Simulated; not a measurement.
# Ag3BO3: the cost of one run

Program: an electronic-structure code. Level of theory: DFT PBE, scalar-relativistic, plane waves, PAW. These are calculated values, not measurements.

1 further run of the same task is left out (set aside as unsound or not needed).

## 1. The structure to begin with

Symmetry: Pm-3m, No. 221, cubic system. The conventional cell has a = 4.608 Å, b = 4.608 Å, c = 4.608 Å, α = 90.00°, β = 90.00°, γ = 90.00°. Ag (site symmetry 4/mmm) is surrounded by 2 B at 2.30 Å and 4 O at 2.30 Å. B (site symmetry m-3m) has 6 Ag at 2.30 Å in its first shell of neighbours. O (site symmetry 4/mmm) has 4 Ag at 2.30 Å in its first shell of neighbours.

Coordinates:

```
CELL_PARAMETERS angstrom
4.60801 0.00000 0.00000
0.00000 4.60801 0.00000
0.00000 0.00000 4.60801
ATOMIC_POSITIONS crystal
Ag 0.50000 0.00000 0.00000
Ag 0.00000 0.50000 0.00000
Ag 0.00000 0.00000 0.50000
B 0.00000 0.00000 0.00000
O 0.00000 0.50000 0.50000
O 0.50000 0.00000 0.50000
O 0.50000 0.50000 0.00000
```

(A quick probe on a coarse mesh, which set the mesh and smearing, is not shown.)

## 3. A loose first relaxation

File input.yaml:

```yaml
crystal:
  lattice:
    - [4.608005287, 0.0, 0.0]
    - [0.0, 4.608005287, 0.0]
    - [0.0, 0.0, 4.608005287]
  atoms:
    - { symbol: Ag, position: [0.5, 0.0, 0.0] }
    - { symbol: Ag, position: [0.0, 0.5, 0.0] }
    - { symbol: Ag, position: [0.0, 0.0, 0.5] }
    - { symbol: B, position: [0.0, 0.0, 0.0] }
    - { symbol: O, position: [0.0, 0.5, 0.5] }
    - { symbol: O, position: [0.5, 0.0, 0.5] }
    - { symbol: O, position: [0.5, 0.5, 0.0] }
basis:
  ecutwfc: 420
kpoints:
  mp_grid: { grid: [4, 4, 4] }
hamiltonian:
  xc: pbe
scf:
  occupations: { method: gaussian, width: 0.1 }
  lower_state_search: "off"
output:
  forces: true
  stress: true
  eigenvalues: true
relax:
  adjacent_minimum: "off"
  f_tol: 0.04
  max_steps: 70
  cell: { stress_tol: 0.4 }
```

Started as:

```console
> dft run input.yaml --threads 1 --pin off --max-ram 2560MiB --backend cpu --events-out ev --progress --plain --runs-dir out
```

Q: Estimate wall time and peak memory on 1 thread of Arm Neoverse V2, shared host.

About 12 s, with a peak of 0.36 GiB.
